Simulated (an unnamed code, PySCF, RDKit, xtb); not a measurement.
# C2H2LiO+: a search for the lowest isomer, part 2 of 2

Given the formula C2H2LiO+ (charge +1) and nothing else, which arrangement of the atoms is the most stable in the gas at 400 K, and what are its properties?

xtb, the unnamed code and PySCF; isolated molecules.

### Step 12. Density, orbitals and dipole (PBE0/def2-TZVPD)

File input.yaml:

```yaml
crystal:
  periodic: [false, false, false]
  atoms:
    - symbol: C
      position_ang: [-0.042140, -0.763198, -0.722973]
    - symbol: C
      position_ang: [0.948122, -1.028059, -1.500236]
    - symbol: Li
      position_ang: [-2.337986, -0.148723, 1.078334]
    - symbol: O
      position_ang: [-0.952510, -0.519713, -0.008424]
    - symbol: H
      position_ang: [1.213766, -2.057972, -1.706335]
    - symbol: H
      position_ang: [1.515444, -0.220889, -1.947886]
basis:
  gaussian:
    orbitals: def2-TZVPD
total_charge: 1
magnetization:
  spin_polarized: false
  initial_magnetization: 0
hamiltonian:
  xc: {name: PBE0}
output: {forces: true, orbitals: {seedname: orbitals}}
```

On the command line:

```
$ dft run input.yaml --threads 2 --pin off --max-ram 4350MiB --events-out events.jsonl --progress --plain --runs-dir runs
```

What it wrote, cut to the lines that bear on the results:

```text
Warning: RAYON_NUM_THREADS=2 ignored (pool sized by the plan → 2); use --threads N
Functional definition: PBE0
  name "PBE0"
[...]
799 factors; their error is unknown
[...]
mean field -4348.30015148 eV, -159.7970831833 hartree, gradient 3.2e-5 eV, S^2 0.000000; 0 other end points of the search recorded, 0 dependent functions left out
[...]
reference -4348.30018159 eV, -159.7970842896 hartree; 12, 12 occupied and 137, 137 virtual orbitals, 799 factors
Total energy: -4348.30018159 eV, -159.7970842896 hartree
Atom 0 at    -0.042140    -0.763198    -0.722973 Å, force    -0.187771     0.049968     0.147373 eV/Å
Atom 1 at     0.948122    -1.028059    -1.500236 Å, force    -0.076201     0.020559     0.059904 eV/Å
Atom 2 at    -2.337986    -0.148723     1.078334 Å, force    -0.020892     0.005519     0.016438 eV/Å
Atom 3 at    -0.952510    -0.519713    -0.008424 Å, force     0.286914    -0.076539    -0.225280 eV/Å
Atom 4 at     1.213766    -2.057972    -1.706335 Å, force    -0.008898    -0.047420     0.007086 eV/Å
Atom 5 at     1.515444    -0.220889    -1.947886 Å, force     0.006849     0.047913    -0.005521 eV/Å
Dipole moment:    -1.249902     0.334622     0.980535 e Å
```

Wall time 6 s (2 threads of Intel Xeon at 2.50GHz (Skylake/Cascade Lake), shared host).

### Step 13. Frequencies after a tight-binding relaxation (GFN2-xTB)

File start.xyz:

```xyz
6
c929a
C     -0.042140    -0.763198    -0.722973
C      0.948122    -1.028059    -1.500236
Li    -2.337986    -0.148723     1.078334
O     -0.952510    -0.519713    -0.008424
H      1.213766    -2.057972    -1.706335
H      1.515444    -0.220889    -1.947886
```

On the command line:

```
$ xtb start.xyz --gfn 2 --ohess tight --chrg 1
```

What it wrote, cut to the lines that bear on the results:

```text
* xtb version 6.7.1
[...]
          :  # basis functions                  18          :
[...]
          :  # electrons                        16          :
[...]
          :  Hamiltonian                  GFN2-xTB          :
[...]
          :  net charge                          1          :
          :  unpaired electrons                  0          :
[...]
   *** convergence criteria satisfied after 10 iterations ***
[...]
   *** GEOMETRY OPTIMIZATION CONVERGED AFTER 8 ITERATIONS ***
[...]
   *** convergence criteria satisfied after 3 iterations ***
[...]
         ::                     SUMMARY                     ::
         :::::::::::::::::::::::::::::::::::::::::::::::::::::
         :: total energy              -9.221567672542 Eh    ::
         :: gradient norm              0.000281186677 Eh/a0 ::
         :: HOMO-LUMO gap              3.585698032559 eV    ::
         ::.................................................::
         :: SCC energy                -9.379180855958 Eh    ::
         :: -> isotropic ES            0.136951640793 Eh    ::
         :: -> anisotropic ES         -0.006591882447 Eh    ::
         :: -> anisotropic XC          0.005636216128 Eh    ::
         :: -> dispersion             -0.001660348700 Eh    ::
         :: repulsion energy           0.157613183417 Eh    ::
         :: add. restraining           0.000000000000 Eh    ::
         :: total charge               1.000000000000 e     ::
         :::::::::::::::::::::::::::::::::::::::::::::::::::::
[...]
         8        2.0000           -0.5813298             -15.8188 (HOMO)
         9                         -0.4495578             -12.2331 (LUMO)
[...]
     #   Z          covCN         q      C6AA      α(0)
     1   6 C        1.913     0.281    24.714     8.029
     2   6 C        2.833    -0.165    32.280     9.310
     3   3 Li       0.738     0.791    39.064    20.345
     4   8 O        1.517    -0.283    18.821     5.851
     5   1 H        0.926     0.188     1.159     1.683
     6   1 H        0.926     0.188     1.159     1.683
[...]
          | TOTAL ENERGY               -9.221567672542 Eh   |
          | TOTAL ENTHALPY             -9.183420884301 Eh   |
          | TOTAL FREE ENERGY          -9.214844597750 Eh   |
          | GRADIENT NORM               0.000280996503 Eh/α |
[...]
```

### Step 14. Electronic excitations (TD-B3LYP/def2-SVPD)

An in-house driver calls PySCF's response routines at TD-B3LYP/def2-SVPD; it has no typed input.

What it wrote:

```text
coarse grid: 5576 points
cycle   1  E = -159.7132497501  dE =  6.837e-01  |g| = 6.778e-01  |ddm| = 3.570e+00
cycle   2  E = -159.4749485005  dE =  2.383e-01  |g| = 1.320e+00  |ddm| = 1.332e+00
cycle   3  E = -159.7947932553  dE = -3.198e-01  |g| = 1.664e-01  |ddm| = 8.977e-01
cycle   4  E = -159.8009285099  dE = -6.135e-03  |g| = 6.665e-02  |ddm| = 1.933e-01
cycle   5  E = -159.8019993772  dE = -1.071e-03  |g| = 1.374e-02  |ddm| = 7.956e-02
cycle   6  E = -159.8020508972  dE = -5.152e-05  |g| = 1.951e-03  |ddm| = 1.813e-02
cycle   7  E = -159.8020518370  dE = -9.397e-07  |g| = 1.974e-04  |ddm| = 2.438e-03
final grid: 55216 points
cycle   8  E = -159.8287622174  dE = -4.499e-05  |g| = 4.633e-03  |ddm| = 8.984e-02
cycle   9  E = -159.8287549208  dE =  7.297e-06  |g| = 7.818e-03  |ddm| = 1.025e-02
cycle  10  E = -159.8287663042  dE = -1.138e-05  |g| = 1.426e-03  |ddm| = 5.939e-03
cycle  11  E = -159.8287667774  dE = -4.732e-07  |g| = 2.034e-04  |ddm| = 1.377e-03
cycle  12  E = -159.8287667851  dE = -7.738e-09  |g| = 1.122e-04  |ddm| = 2.699e-04
cycle  13  E = -159.8287667884  dE = -3.255e-09  |g| = 1.611e-05  |ddm| = 1.274e-04
cycle  14  E = -159.8287667884  dE = -6.105e-11  |g| = 1.903e-06  |ddm| = 2.396e-05
converged SCF energy = -159.8287667884

Static polarisability (au): isotropic 27.938, principal 19.311 20.071 44.431

Singlet excitations
state   eV       nm        f      main configurations
  1   3.5996    344.4   0.00000   H->L 1.00
  2   5.5126    224.9   0.00105   H->L+1 0.99
  3   6.9762    177.7   0.12339   H->L+2 0.92
  4   7.1524    173.3   0.02147   H->L+4 0.99
  5   7.2066    172.0   0.00000   H->L+3 0.99
  6   7.9246    156.5   0.00080   H->L+5 0.64, H-1->L 0.35
  7   8.9249    138.9   0.02394   H->L+6 0.97
  8   9.2452    134.1   0.00000   H-2->L 0.97

Triplet excitations (Tamm-Dancoff, eV): 3.2047 5.3237 5.4996
```

The roots found:

```csv
excited state,energy (eV),strength
1,3.600,0.0000
2,5.513,0.0010
3,6.976,0.1234
4,7.152,0.0215
5,7.207,0.0000
6,7.925,0.0008
7,8.925,0.0239
8,9.245,0.0000
```

### Step 15. NMR shieldings (GIAO PBE0/pcSseg-1)

An in-house driver calls PySCF's response routines at GIAO PBE0/pcSseg-1; it has no typed input.

What it wrote:

```text
coarse grid: 5576 points
cycle   1  E = -159.6172444548  dE =  7.011e-01  |g| = 6.466e-01  |ddm| = 2.136e+00
cycle   2  E = -159.4521217426  dE =  1.651e-01  |g| = 1.163e+00  |ddm| = 8.414e-01
cycle   3  E = -159.6906628372  dE = -2.385e-01  |g| = 1.362e-01  |ddm| = 5.736e-01
cycle   4  E = -159.6945231170  dE = -3.860e-03  |g| = 5.602e-02  |ddm| = 1.218e-01
cycle   5  E = -159.6952544245  dE = -7.313e-04  |g| = 1.081e-02  |ddm| = 4.238e-02
cycle   6  E = -159.6952840319  dE = -2.961e-05  |g| = 1.835e-03  |ddm| = 8.614e-03
cycle   7  E = -159.6952848028  dE = -7.709e-07  |g| = 1.958e-04  |ddm| = 1.433e-03
final grid: 55216 points
cycle   8  E = -159.7173441467  dE = -4.580e-05  |g| = 4.756e-03  |ddm| = 1.704e-02
cycle   9  E = -159.7173380240  dE =  6.123e-06  |g| = 7.448e-03  |ddm| = 6.337e-03
cycle  10  E = -159.7173487724  dE = -1.075e-05  |g| = 1.411e-03  |ddm| = 4.231e-03
cycle  11  E = -159.7173491620  dE = -3.896e-07  |g| = 2.154e-04  |ddm| = 9.680e-04
cycle  12  E = -159.7173491687  dE = -6.677e-09  |g| = 1.394e-04  |ddm| = 2.252e-04
cycle  13  E = -159.7173491735  dE = -4.805e-09  |g| = 1.903e-05  |ddm| = 1.049e-04
cycle  14  E = -159.7173491736  dE = -9.720e-11  |g| = 1.533e-06  |ddm| = 1.480e-05
converged SCF energy = -159.7173491736

GIAO shielding tensors (ppm)
atom      isotropic    diamagn.    paramagn.     s11        s22        s33       span
  0 C      -40.497     261.899    -302.396   -102.318    -49.602     30.428    132.746
  1 C      174.382     258.569     -84.187    118.012    178.873    226.262    108.250
  2 Li      93.400      97.148      -3.747     89.888     90.798     99.515      9.628
  3 O       39.694     399.698    -360.004    -92.687     -2.562    214.332    307.019
  4 H       26.900      25.815       1.085     23.871     25.590     31.241      7.370
  5 H       26.901      27.961      -1.061     23.871     25.590     31.241      7.369
```

Isotropic shieldings (absolute, not shifts):

```csv
atoms,shielding (ppm)
C1,-40.5
C2,174.4
Li3,93.4
O4,39.7
H5,26.90
H6,26.90
```

### Step 16. One electron fewer at the same geometry (PBE0/def2-TZVPD)

Edit input.yaml of step 12 so:

```diff
@@ -16,10 +16,5 @@
 basis:
-  gaussian:
-    orbitals: def2-TZVPD
-total_charge: 1
-magnetization:
-  spin_polarized: false
-  initial_magnetization: 0
-hamiltonian:
-  xc: {name: PBE0}
-output: {forces: true, orbitals: {seedname: orbitals}}
+  gaussian: {orbitals: def2-TZVPD}
+magnetization: {spin_polarized: true, initial_magnetization: 1}
+hamiltonian: {xc: {name: PBE0}}
+total_charge: 2
```

On the command line:

```
$ dft run input.yaml --threads 2 --pin off --max-ram 4350MiB --events-out events.jsonl --progress --plain --runs-dir runs
```

What it wrote:

```text
Warning: RAYON_NUM_THREADS=2 ignored (pool sized by the plan → 2); use --threads N
[... 2 set-up lines as earlier in the session ...]
  parameter a = 0.25
  parameter kappa = 0.804
  parameter beta = 0.06672455060314922
  exchange = (1 - a)*pbe_x(kappa = kappa, mu = beta*pi^2/3) + a*exact_x
  correlation = pbe_c(beta = beta)
799 factors; their error is unknown
mean field evaluation 1: about -4316.9981 eV, gradient 7.1e1 eV
mean field evaluation 2: about -4272.1021 eV, gradient 1.1e2 eV
mean field evaluation 4: about -4333.4024 eV, gradient 4.9e0 eV
mean field evaluation 8: about -4333.5401 eV, gradient 9.2e-2 eV
mean field evaluation 16: about -4333.5469 eV, gradient 4.9e-5 eV
mean field -4333.54685433 eV, -159.2549095131 hartree, gradient 1.5e-5 eV, S^2 0.756727; 0 other end points of the search recorded, 0 dependent functions left out
reference -4333.54687794 eV, -159.2549103807 hartree; 12, 11 occupied and 137, 138 virtual orbitals, 799 factors
Total energy: -4333.54687794 eV, -159.2549103807 hartree
```

It took 6 s on 2 threads of Intel Xeon at 2.50GHz (Skylake/Cascade Lake), shared host.

Difference from the parent: 14.75 eV.

### Step 17. One electron more at the same geometry (PBE0/def2-TZVPD)

File input.yaml:

```yaml
crystal:
  periodic: [false, false, false]
  atoms:
    - {symbol: C, position_ang: [-0.042140, -0.763198, -0.722973]}
    - {symbol: C, position_ang: [0.948122, -1.028059, -1.500236]}
    - {symbol: Li, position_ang: [-2.337986, -0.148723, 1.078334]}
    - {symbol: O, position_ang: [-0.952510, -0.519713, -0.008424]}
    - {symbol: H, position_ang: [1.213766, -2.057972, -1.706335]}
    - {symbol: H, position_ang: [1.515444, -0.220889, -1.947886]}
basis:
  gaussian: {orbitals: def2-TZVPD}
magnetization: {spin_polarized: true, initial_magnetization: 1}
hamiltonian: {xc: pbe0}
scf: {lower_state_search: "off"}
```

On the command line:

```
$ dft run input.yaml --threads 2 --pin off --max-ram 4350MiB --events-out events.jsonl --progress --plain --runs-dir runs
```

What it wrote, cut to the lines that bear on the results:

```text
Warning: RAYON_NUM_THREADS=2 ignored (pool sized by the plan → 2); use --threads N
[... 2 set-up lines as earlier in the session ...]
[...]
799 factors; their error is unknown
[...]
mean field -4352.78850707 eV, -159.9620272087 hartree, gradient 2.5e-6 eV, S^2 0.751741; 0 other end points of the search recorded, 0 dependent functions left out
reference -4352.78854350 eV, -159.9620285476 hartree; 13, 12 occupied and 136, 137 virtual orbitals, 799 factors
Total energy: -4352.78854350 eV, -159.9620285476 hartree
Checks for a lower state left out: stability, starts, cluster_reference, orbital_swaps, neighbouring_geometries, increment
```

Wall time 11 s (2 threads of Intel Xeon at 2.50GHz (Skylake/Cascade Lake), shared host).

Parent less the species with the added electron: 4.49 eV.

### Step 18. The triplet at the same geometry (PBE0/def2-TZVPD)

File input.yaml:

```yaml
crystal:
  periodic: [false, false, false]
  atoms:
    - symbol: C
      position_ang: [-0.042140, -0.763198, -0.722973]
    - symbol: C
      position_ang: [0.948122, -1.028059, -1.500236]
    - symbol: Li
      position_ang: [-2.337986, -0.148723, 1.078334]
    - symbol: O
      position_ang: [-0.952510, -0.519713, -0.008424]
    - symbol: H
      position_ang: [1.213766, -2.057972, -1.706335]
    - symbol: H
      position_ang: [1.515444, -0.220889, -1.947886]
basis:
  gaussian: {orbitals: def2-TZVPD}
total_charge: 1
magnetization: {spin_polarized: true, initial_magnetization: 2}
hamiltonian: {xc: pbe0}
```

On the command line:

```
$ dft run input.yaml --threads 2 --pin off --max-ram 4350MiB --events-out events.jsonl --progress --plain --runs-dir runs
```

What it wrote, cut to the lines that bear on the results:

```text
Warning: RAYON_NUM_THREADS=2 ignored (pool sized by the plan → 2); use --threads N
[... 7 set-up lines as earlier in the session ...]
799 factors; their error is unknown
mean field evaluation 1: about -4334.1751 eV, gradient 5.5e1 eV
mean field evaluation 2: about -4309.1103 eV, gradient 8.8e1 eV
mean field evaluation 4: about -4344.9171 eV, gradient 6.9e0 eV
mean field evaluation 8: about -4345.1613 eV, gradient 2.7e-1 eV
mean field evaluation 16: about -4345.1616 eV, gradient 5.8e-5 eV
mean field -4345.16158655 eV, -159.6817430493 hartree, gradient 5.8e-5 eV, S^2 2.006388; 0 other end points of the search recorded, 0 dependent functions left out
reference -4345.16162338 eV, -159.6817444027 hartree; 13, 11 occupied and 136, 138 virtual orbitals, 799 factors
Total energy: -4345.16162338 eV, -159.6817444027 hartree
```

Run time: 6.6 s. Hardware: 2 threads of Intel Xeon at 2.50GHz (Skylake/Cascade Lake), shared host.

It lies 3.14 eV above the singlet.

### Step 19. Stability of the closed-shell solution (PBE0/def2-SVP)

File input.py:

```python
from pyscf import gto, dft

mol = gto.M(
    atom='''
C       -0.042140      -0.763198      -0.722973
C        0.948122      -1.028059      -1.500236
Li      -2.337986      -0.148723       1.078334
O       -0.952510      -0.519713      -0.008424
H        1.213766      -2.057972      -1.706335
H        1.515444      -0.220889      -1.947886
''',
    basis='def2-svp',
    max_memory=3100,
    verbose=3,
    charge=1,
)

mf = dft.RKS(mol, xc='pbe0')
mf = mf.density_fit(auxbasis='def2-universal-jkfit')
mf.max_cycle = 100
mf.grids.level = 3
mf.kernel()
if not mf.converged:
    mf = mf.newton().run(mf.mo_coeff, mf.mo_occ)

etot = mf.e_tot
print(f'total energy: {etot:.8f} hartree')
mo_i, mo_e, stable_i, stable_e = mf.stability(internal=True, external=True, return_status=True)
print('stable: internal', stable_i, 'external', stable_e)
```

On the command line:

```
$ OMP_NUM_THREADS=2 python input.py
```

What it wrote:

```text
converged SCF energy = -159.620120316521
total energy: -159.62012032 hartree
<class 'pyscf.df.df_jk.DFRKS'> wavefunction is stable in the internal stability analysis
<class 'pyscf.df.df_jk.DFRKS'> wavefunction is stable in the real -> complex stability analysis
<class 'pyscf.df.df_jk.DFRKS'> wavefunction is stable in the RHF/RKS -> UHF/UKS stability analysis
stable: internal True external True
```

### Step 20. Results

The summary covers parts 1 to 2.

```
                                                     quantity                                                                    value
                                       lowest structure found                                              [Li][O][C+]=C, singlet, C2v
                                                next finalist                       [Li][CH2][C+]=O, singlet, 3.9 kcal/mol higher in G
                    share at equilibrium, among the finalists                                                                   99.3 %
                                                       funnel  27 starts, 10 minima at GFN2-xTB, 7 screening runs, 3 relaxed, 3 ranked
harmonic wavenumbers, lowest and highest (B3LYP-D4/def2-TZVP)                                                         85 and 3235 cm⁻¹
                          rotational constants, same geometry                                                9.491, 0.165, 0.1622 cm⁻¹
                                HOMO energy (PBE0/def2-TZVPD)                                                                -12.11 eV
                                LUMO energy (PBE0/def2-TZVPD)                                                                 -6.19 eV
                              HOMO–LUMO gap (PBE0/def2-TZVPD)                                                                  5.92 eV
                       lowest excitation (TD-B3LYP/def2-SVPD)                                                      3.60 eV (f = 0.000)
                 strongest of the states computed, same level                                                      6.98 eV (f = 0.123)
          lowest triplet excitation, same level, Tamm-Dancoff                                                                  3.20 eV
                                   vertical ionisation energy                                                                 14.75 eV
               vertical recombination energy (electron added)                                                                  4.49 eV
                                vertical triplet less singlet                                                                 +3.14 eV
```

**Reading.** The search ends on `[Li][O][C+]=C`. The margin, 3.9 kcal/mol, is modest. GFN2-xTB, HF/STO-3G, r2SCAN-D4/def2-SVP, B3LYP-D4/def2-TZVP, HF/def2-TZVPP and MP2/def2-TZVPP already put its bonding pattern lowest among the structures in one piece. The search is not exhaustive (a finite list of starts, one conformer a finalist), so a lower isomer can't be ruled out. Patterns outside the rules of the enumeration were met only by chance. Bonds to the alkali or alkaline-earth atom are largely ionic, and its place along soft bends is ill-defined.
